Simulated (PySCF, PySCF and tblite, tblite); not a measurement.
# C6H11NO: conformers and averaged spectra, part 2 of 2

PySCF and tblite. Atoms count from 0. The steps go on from the part before.

### 5 Couplings, conformer 1: B3LYP/6-31G*+pcJ-1

Job settings and geometry (Å):

```
{"job": {"xc": "B3LYP", "basis": {"default": "6-31G*", "H": "pcJ-1"}, "nuclei": ["H", "F", "P", "Si", "B"], "kind": "j"}, "charge": 0, "multiplicity": 1}
C      3.106816     1.391191    -0.150743
C      2.189551     0.258468    -0.571458
O      2.592292    -0.669361    -1.254177
C      0.825993     0.379268    -0.103161
C     -0.077287    -0.573785    -0.432116
N     -1.367079    -0.655466    -0.066381
C     -1.982617     0.383167     0.721233
C     -2.249489    -1.634135    -0.644634
H      2.713774     2.339278    -0.512151
H      3.162278     1.435289     0.935226
H      4.101801     1.232456    -0.557282
H      0.573936     1.240710     0.493210
H      0.284622    -1.387424    -1.048572
H     -1.336414     0.645809     1.558595
H     -2.167687     1.284067     0.126587
H     -2.931625     0.022405     1.113808
H     -2.967193    -1.164013    -1.325660
H     -2.807665    -2.149045     0.141852
H     -1.673811    -2.369628    -1.201407
```

Output:

```text
coarse grid: 15488 points
cycle   1  E = -365.1121259751  dE =  1.106e+00  |g| = 8.979e-01  |ddm| = 3.820e+00
cycle   2  E = -364.1278149526  dE =  9.843e-01  |g| = 2.195e+00  |ddm| = 4.640e+00
cycle   3  E = -365.2774776700  dE = -1.150e+00  |g| = 2.666e-01  |ddm| = 4.171e+00
cycle   4  E = -365.2924313481  dE = -1.495e-02  |g| = 1.444e-01  |ddm| = 4.451e-01
cycle   5  E = -365.2974783100  dE = -5.047e-03  |g| = 2.143e-02  |ddm| = 1.369e-01
cycle   6  E = -365.2975622713  dE = -8.396e-05  |g| = 1.009e-02  |ddm| = 2.338e-02
cycle   7  E = -365.2975852816  dE = -2.301e-05  |g| = 2.809e-03  |ddm| = 1.185e-02
cycle   8  E = -365.2975861415  dE = -8.600e-07  |g| = 1.828e-03  |ddm| = 4.226e-03
final grid: 148544 points
cycle   9  E = -365.2325290363  dE = -3.965e-05  |g| = 8.846e-03  |ddm| = 2.936e-02
cycle  10  E = -365.2325008987  dE =  2.814e-05  |g| = 1.376e-02  |ddm| = 2.062e-02
cycle  11  E = -365.2325475709  dE = -4.667e-05  |g| = 2.959e-03  |ddm| = 1.488e-02
cycle  12  E = -365.2325496823  dE = -2.111e-06  |g| = 1.991e-04  |ddm| = 3.169e-03
cycle  13  E = -365.2325496843  dE = -2.015e-09  |g| = 1.785e-04  |ddm| = 3.148e-04
cycle  14  E = -365.2325496908  dE = -6.482e-09  |g| = 5.262e-05  |ddm| = 1.991e-04
cycle  15  E = -365.2325496913  dE = -5.298e-10  |g| = 1.431e-05  |ddm| = 6.151e-05
converged SCF energy = -365.2325496913

Indirect spin-spin couplings (Hz)
  i      j    bonds     total        FC       PSO       DSO        SD
  8 H    9 H    2    -17.965   -17.611     2.229    -2.582         -
  8 H   10 H    2    -13.275   -12.774     2.200    -2.701         -
  8 H   11 H    4      0.589     0.191    -0.707     1.106         -
  8 H   12 H    5     -0.391    -0.059     0.679    -1.010         -
  8 H   13 H    7      0.179     0.143    -0.042     0.079         -
  8 H   14 H    7      0.252     0.199    -0.134     0.187         -
  8 H   15 H    7     -0.176     0.003     0.418    -0.596         -
  8 H   18 H    7     -0.162     0.013     0.357    -0.531         -
  9 H   10 H    2    -13.529   -13.034     2.200    -2.695         -
  9 H   11 H    4      0.547     0.173    -0.653     1.027         -
  9 H   12 H    5     -0.377    -0.042     0.686    -1.020         -
  9 H   13 H    7      0.196     0.069    -0.299     0.426         -
  9 H   14 H    7      0.192     0.251     0.162    -0.220         -
  9 H   18 H    7     -0.171     0.008     0.368    -0.547         -
 10 H   11 H    4      0.988     1.459     1.096    -1.567         -
 10 H   12 H    5     -0.376    -0.040     0.683    -1.019         -
 10 H   13 H    7     -0.188    -0.009     0.403    -0.581         -
 10 H   14 H    7     -0.216    -0.023     0.433    -0.626         -
 10 H   15 H    7     -0.254    -0.001     0.578    -0.832         -
 10 H   16 H    7     -0.232    -0.025     0.448    -0.655         -
 10 H   17 H    7     -0.222    -0.002     0.486    -0.706         -
 10 H   18 H    7     -0.171     0.003     0.371    -0.546         -
 11 H   12 H    3     11.979    13.338     1.577    -2.936         -
 11 H   13 H    5      0.244    -0.607    -1.844     2.696         -
 11 H   14 H    5     -0.208    -0.599    -0.820     1.210         -
 11 H   15 H    5     -0.308    -0.005     0.684    -0.986         -
 11 H   16 H    5     -0.950    -0.648     0.635    -0.937         -
 11 H   17 H    5     -0.667    -0.335     0.757    -1.089         -
 11 H   18 H    5     -0.494    -0.068     0.841    -1.267         -
 12 H   13 H    4     -1.137    -0.486     1.116    -1.767         -
 12 H   14 H    4     -1.507    -0.923     1.102    -1.687         -
 12 H   15 H    4      0.606     1.200     1.332    -1.926         -
 12 H   16 H    4     -0.507    -0.245     0.615    -0.877         -
 12 H   17 H    4     -0.297     0.059     0.812    -1.167         -
 12 H   18 H    4      0.355    -0.473    -1.667     2.495         -
 13 H   14 H    2    -13.326   -12.881     1.909    -2.354         -
 13 H   15 H    2    -14.958   -14.435     1.896    -2.419         -
 13 H   16 H    4     -1.515    -0.923     1.322    -1.915         -
 13 H   18 H    4      1.337     1.909     1.333    -1.905         -
 14 H   15 H    2    -13.262   -12.760     1.950    -2.452         -
 14 H   16 H    4     -0.578    -0.615    -0.174     0.212         -
 14 H   17 H    4     -0.926    -0.469     1.041    -1.498         -
 14 H   18 H    4     -0.814    -0.261     1.225    -1.779         -
 15 H   16 H    4      0.318     0.224    -0.192     0.286         -
 15 H   17 H    4      0.156    -0.321    -1.057     1.534         -
 15 H   18 H    4      0.530     1.092     1.248    -1.809         -
 16 H   17 H    2    -11.512   -11.031     2.007    -2.488         -
 16 H   18 H    2    -14.184   -13.649     1.953    -2.489         -
 17 H   18 H    2    -14.538   -13.981     1.954    -2.510         -
```

Wall time 42 s (1 thread of Arm Neoverse V2, shared host); peak memory 1 GiB.

In short: HOMO -5.52 eV, LUMO -0.36 eV; dipole 5.07 D.

### 6 Couplings, conformer 2: B3LYP/6-31G*+pcJ-1

Job settings and geometry (Å):

```
{"job": {"xc": "B3LYP", "basis": {"default": "6-31G*", "H": "pcJ-1"}, "nuclei": ["H", "F", "P", "Si", "B"], "kind": "j"}, "charge": 0, "multiplicity": 1}
C     -2.984425     0.031290    -0.227299
C     -2.051596     0.123169    -1.422951
O     -2.500198     0.194009    -2.555097
C     -0.626306     0.120847    -1.176008
C     -0.049023     0.016700     0.041396
N      1.272218     0.061989     0.311076
C      1.779651    -0.299106     1.608523
C      2.243750     0.172830    -0.748423
H     -4.011739     0.057196    -0.580989
H     -2.818186    -0.899019     0.311190
H     -2.818781     0.867137     0.448506
H     -0.025772     0.201436    -2.069304
H     -0.668073    -0.090922     0.921476
H      0.971423    -0.313040     2.336678
H      2.247642    -1.289838     1.589543
H      2.527681     0.428282     1.933595
H      2.323792    -0.755746    -1.323057
H      3.216443     0.403926    -0.318285
H      1.961695     0.978111    -1.426269
```

Output:

```text
coarse grid: 15488 points
cycle   1  E = -365.0979805327  dE =  1.113e+00  |g| = 9.103e-01  |ddm| = 3.831e+00
cycle   2  E = -361.9755670497  dE =  3.122e+00  |g| = 2.766e+00  |ddm| = 9.314e+00
cycle   3  E = -365.1766851776  dE = -3.201e+00  |g| = 6.022e-01  |ddm| = 9.300e+00
cycle   4  E = -365.2816053858  dE = -1.049e-01  |g| = 2.057e-01  |ddm| = 7.381e-01
cycle   5  E = -365.2870519103  dE = -5.447e-03  |g| = 1.532e-01  |ddm| = 3.093e-01
cycle   6  E = -365.2920802615  dE = -5.028e-03  |g| = 4.513e-02  |ddm| = 1.666e-01
cycle   7  E = -365.2925286313  dE = -4.484e-04  |g| = 1.268e-02  |ddm| = 4.992e-02
cycle   8  E = -365.2925662910  dE = -3.766e-05  |g| = 2.932e-03  |ddm| = 1.396e-02
cycle   9  E = -365.2925683291  dE = -2.038e-06  |g| = 1.004e-03  |ddm| = 3.856e-03
final grid: 148544 points
cycle  10  E = -365.2284835173  dE = -6.230e-05  |g| = 8.234e-03  |ddm| = 4.441e-02
cycle  11  E = -365.2284637791  dE =  1.974e-05  |g| = 1.243e-02  |ddm| = 1.797e-02
cycle  12  E = -365.2284983434  dE = -3.456e-05  |g| = 3.500e-03  |ddm| = 1.361e-02
cycle  13  E = -365.2285009774  dE = -2.634e-06  |g| = 2.661e-04  |ddm| = 3.626e-03
cycle  14  E = -365.2285009883  dE = -1.090e-08  |g| = 1.643e-04  |ddm| = 3.311e-04
cycle  15  E = -365.2285009944  dE = -6.087e-09  |g| = 3.818e-05  |ddm| = 1.545e-04
cycle  16  E = -365.2285009947  dE = -2.790e-10  |g| = 1.608e-05  |ddm| = 4.719e-05
converged SCF energy = -365.2285009947

Indirect spin-spin couplings (Hz)
  i      j    bonds     total        FC       PSO       DSO        SD
  8 H    9 H    2    -14.347   -13.901     2.123    -2.570         -
  8 H   10 H    2    -14.018   -13.563     2.128    -2.583         -
  8 H   11 H    4      0.759     1.351     1.191    -1.783         -
  8 H   12 H    5     -0.332    -0.090     0.685    -0.927         -
  8 H   14 H    7     -0.239    -0.022     0.497    -0.714         -
  8 H   15 H    7     -0.248    -0.012     0.545    -0.780         -
  8 H   16 H    7     -0.256    -0.020     0.513    -0.749         -
  8 H   18 H    7     -0.210     0.018     0.493    -0.721         -
  9 H   10 H    2    -16.488   -16.154     2.164    -2.499         -
  9 H   11 H    4     -0.980    -0.448     1.008    -1.540         -
  9 H   12 H    5      0.580    -0.173    -1.571     2.324         -
  9 H   13 H    7      0.175    -0.003    -0.381     0.558         -
  9 H   17 H    7     -0.183     0.050     0.529    -0.762         -
  9 H   18 H    7     -0.205    -0.004     0.445    -0.645         -
 10 H   11 H    4     -0.951    -0.428     1.000    -1.523         -
 10 H   12 H    5      0.673    -0.051    -1.496     2.220         -
 10 H   13 H    7      0.166     0.006    -0.337     0.497         -
 10 H   16 H    7     -0.187     0.028     0.478    -0.693         -
 10 H   17 H    7     -0.218    -0.009     0.464    -0.673         -
 11 H   12 H    3     13.685    15.037     1.574    -2.926         -
 11 H   13 H    5     -0.515    -0.095     0.850    -1.271         -
 11 H   14 H    5     -0.999    -0.714     0.603    -0.888         -
 11 H   15 H    5     -0.609    -0.280     0.772    -1.101         -
 11 H   16 H    5     -0.230    -0.706    -0.988     1.464         -
 11 H   17 H    5     -0.330    -0.027     0.704    -1.007         -
 11 H   18 H    5      0.185    -0.697    -1.886     2.768         -
 12 H   13 H    4      0.362    -0.472    -1.709     2.544         -
 12 H   14 H    4     -0.418    -0.168     0.568    -0.818         -
 12 H   15 H    4     -0.194     0.183     0.833    -1.210         -
 12 H   16 H    4     -1.358    -0.763     1.111    -1.706         -
 12 H   17 H    4      0.313     0.911     1.331    -1.928         -
 12 H   18 H    4     -1.135    -0.482     1.117    -1.770         -
 13 H   14 H    2    -13.966   -13.440     1.945    -2.471         -
 13 H   15 H    2    -14.621   -14.069     1.941    -2.493         -
 13 H   16 H    4     -0.831    -0.269     1.236    -1.797         -
 13 H   17 H    4      0.585     1.143     1.236    -1.794         -
 13 H   18 H    4      1.309     1.878     1.325    -1.893         -
 14 H   15 H    2    -11.446   -10.962     1.999    -2.482         -
 14 H   16 H    4     -0.590    -0.626    -0.175     0.211         -
 14 H   17 H    4      0.286     0.210    -0.155     0.231         -
 14 H   18 H    4     -1.570    -0.976     1.327    -1.921         -
 15 H   16 H    4     -0.830    -0.381     1.021    -1.469         -
 15 H   17 H    4      0.181    -0.323    -1.115     1.619         -
 16 H   17 H    2    -13.206   -12.702     1.945    -2.449         -
 16 H   18 H    2    -13.391   -12.948     1.906    -2.349         -
 17 H   18 H    2    -15.010   -14.485     1.896    -2.421         -
```

Run time: 44 s. Hardware: 1 thread of Arm Neoverse V2, shared host; peak memory 1 GiB.

This run: HOMO -5.61 eV, LUMO -0.49 eV; dipole 6.15 D.

### 7 The ensemble: properties at PBE0/pcSseg-1 in chloroform

Job settings and geometry (Å):

```
{"job": {"study": "conf", "smiles": "CC(=O)/C=C/N(C)C", "search": {"seed": 3953, "n_embed": 90, "ff_keep": 18, "window": 3.0, "nmax": 10, "temps": [200, 250, 298.15, 350, 400], "t_ref": 298.15, "order": 0.0005}, "level": {"nmr": {"xc": "PBE0", "basis": "pcSseg-1", "solvent": "chloroform"}, "j": {"xc": "B3LYP", "basis": {"default": "6-31G*", "H": "pcJ-1"}, "nuclei": ["H", "F", "P", "Si", "B"]}}, "kind": "conf"}, "charge": 0, "multiplicity": 1}
C      3.106816     1.391191    -0.150743
C      2.189551     0.258468    -0.571458
O      2.592292    -0.669361    -1.254177
C      0.825993     0.379268    -0.103161
C     -0.077287    -0.573785    -0.432116
N     -1.367079    -0.655466    -0.066381
C     -1.982617     0.383167     0.721233
C     -2.249489    -1.634135    -0.644634
H      2.713774     2.339278    -0.512151
H      3.162278     1.435289     0.935226
H      4.101801     1.232456    -0.557282
H      0.573936     1.240710     0.493210
H      0.284622    -1.387424    -1.048572
H     -1.336414     0.645809     1.558595
H     -2.167687     1.284067     0.126587
H     -2.931625     0.022405     1.113808
H     -2.967193    -1.164013    -1.325660
H     -2.807665    -2.149045     0.141852
H     -1.673811    -2.369628    -1.201407
```

Output:

```text
conformer  sym    E(xTB)   E(DFT)   G(298.15 K)  weight  dipole/D
    1     C1      0.000    0.000    0.000   0.9492    6.636
    2     C1      2.051    1.355    1.734   0.0508    8.218

mean shielding (ppm) by class
class atoms           200 K      250 K   298.15 K      350 K      400 K
  0 C  0            154.651    154.749    154.865    155.003    155.139
  1 C  1            -10.784    -10.788    -10.794    -10.801    -10.807
  2 O  2           -163.585   -164.714   -166.067   -167.665   -169.239
  3 C  3             89.636      89.52     89.381     89.217     89.055
  4 C  4             30.555     30.521      30.48     30.432     30.385
  5 N  5            161.939    162.003    162.079     162.17    162.259
  6 C  6,7          145.301    145.302    145.303    145.304    145.305
  7 H  8,9,10        29.596     29.595     29.594     29.593     29.591
  8 H  11            26.628      26.63     26.634     26.638     26.641
  9 H  12            24.053     24.059     24.067     24.076     24.085
 10 H  13,14,15      28.648     28.648     28.649     28.649      28.65
```

The search (ETKDG and KDG, MMFF94s, GFN2-xTB) embedded 90 structures, kept 2 distinct ones after the force field and 2 after xTB; 2 were carried on (window 3.0 kcal/mol at the search's own energies). Energies: PBE0/pcSseg-1 in chloroform with D3(BJ).

Conformer by conformer (298 K):

```tsv
no.	group	mirror pair	ΔE xTB	ΔE DFT	ΔG	weight (%)	μ (D)	O2–C1–C3–C4 (°)	C3–C4–N5–C6 (°)	A, B, C (GHz)
1	C1	no	0.00	0.00	0.00	94.9	6.64	0	3	4.81, 0.97, 0.82
2	C1	no	2.05	1.35	1.73	5.1	8.22	-178	-169	4.62, 0.98, 0.82
```

Energies in kcal/mol. ΔG holds xTB vibrations and rotation, symmetry numbers and mirror pairs.

Weights (%) by temperature:

```tsv
no.	200 K	250 K	298 K	350 K	400 K
1	98.6	96.9	94.9	92.6	90.2
2	1.4	3.1	5.1	7.4	9.8
```

Other ways of weighting, at the same temperature:

```tsv
scheme	1	2	mean μ (D)
DFT free energy	95	5	6.72
DFT energy, symmetry counted	91	9	6.78
DFT energy alone	91	9	6.78
xTB energy, symmetry counted	97	3	6.68
xTB free energy	98	2	6.66
lowest conformer only	100	0	6.64
equal weights	50	50	7.43
```

Shifts against references run at the same level (¹H TMS 31.70, ¹⁷O H2O 342.2, ¹⁵N NH3 269.8, ¹³C TMS 187.6 ppm of shielding), by class of atoms, at 298 K:

```tsv
atoms	environment	no. 1	no. 2	average
C1	ketone carbonyl carbon	198.4	198.7	198.4
C4	alkene carbon bearing nitrogen	157.0	159.0	157.1
C3	β carbon of an enol-ether or enamine type C=C	97.9	104.8	98.2
C6, C7	methyl carbon bonded to N	42.3	42.2	42.3
C0	methyl carbon α to a carbonyl	33.0	27.2	32.7
H12	hydrogen on an alkene carbon bearing nitrogen	7.65	7.27	7.63
H11	hydrogen on a β carbon of an enol-ether or enamine type C=C	5.07	4.91	5.06
H13, H14, H15 and 3 more	hydrogen on a methyl carbon bonded to N	3.05	3.03	3.05
H8, H9, H10	hydrogen on a methyl carbon α to a carbonyl	2.10	2.15	2.10
O2	ketone oxygen	504.8	572.8	508.3
N5	enamine nitrogen	108.0	104.1	107.8
```

Couplings (Hz, B3LYP/6-31G*+pcJ-1; one pair named for each class), from conformers that hold 100 % of the weight:

```tsv
pair	bonds	no. 1	no. 2	average
H8–H9	2	-14.9	-14.9	-14.9
H13–H14	2	-13.6	-13.6	-13.6
H11–H12	3	12.0	13.7	12.1
H8–H11	4	0.7	-0.4	0.7
```

Effective distances for nuclear Overhauser effects, ⟨r⁻⁶⟩^(−1/6) over all pairs of two classes (Å): H8···H11 2.79; H12···H13 2.84; H11···H13 2.89; H11···H12 3.06; H8···H12 3.87.

### 8 Summary of results

What follows sums up all 2 parts.

```
                                         quantity                                                value
                                       conformers  2; the first in weight is no. 1 (C1), 95 % at 298 K
                          root-mean-square dipole                                               6.72 D
averaged ¹³C shifts (PBE0/pcSseg-1 in chloroform)                   198.4, 157.1, 98.2, 42.3, 32.7 ppm
 averaged ¹H shifts (PBE0/pcSseg-1 in chloroform)                           7.63, 5.06, 3.05, 2.10 ppm
```

In words: Conformer 1 leads with 95 % at 298 K, and its share goes from 99 % at 200 K to 90 % at 400 K. Among conformers over 5 %, C3 differs by 7.0 ppm, while the average moves by 0.6 ppm from 200 to 400 K. Where an open-chain amide-type bond turns slowly on the NMR time scale, such averages don't hold.
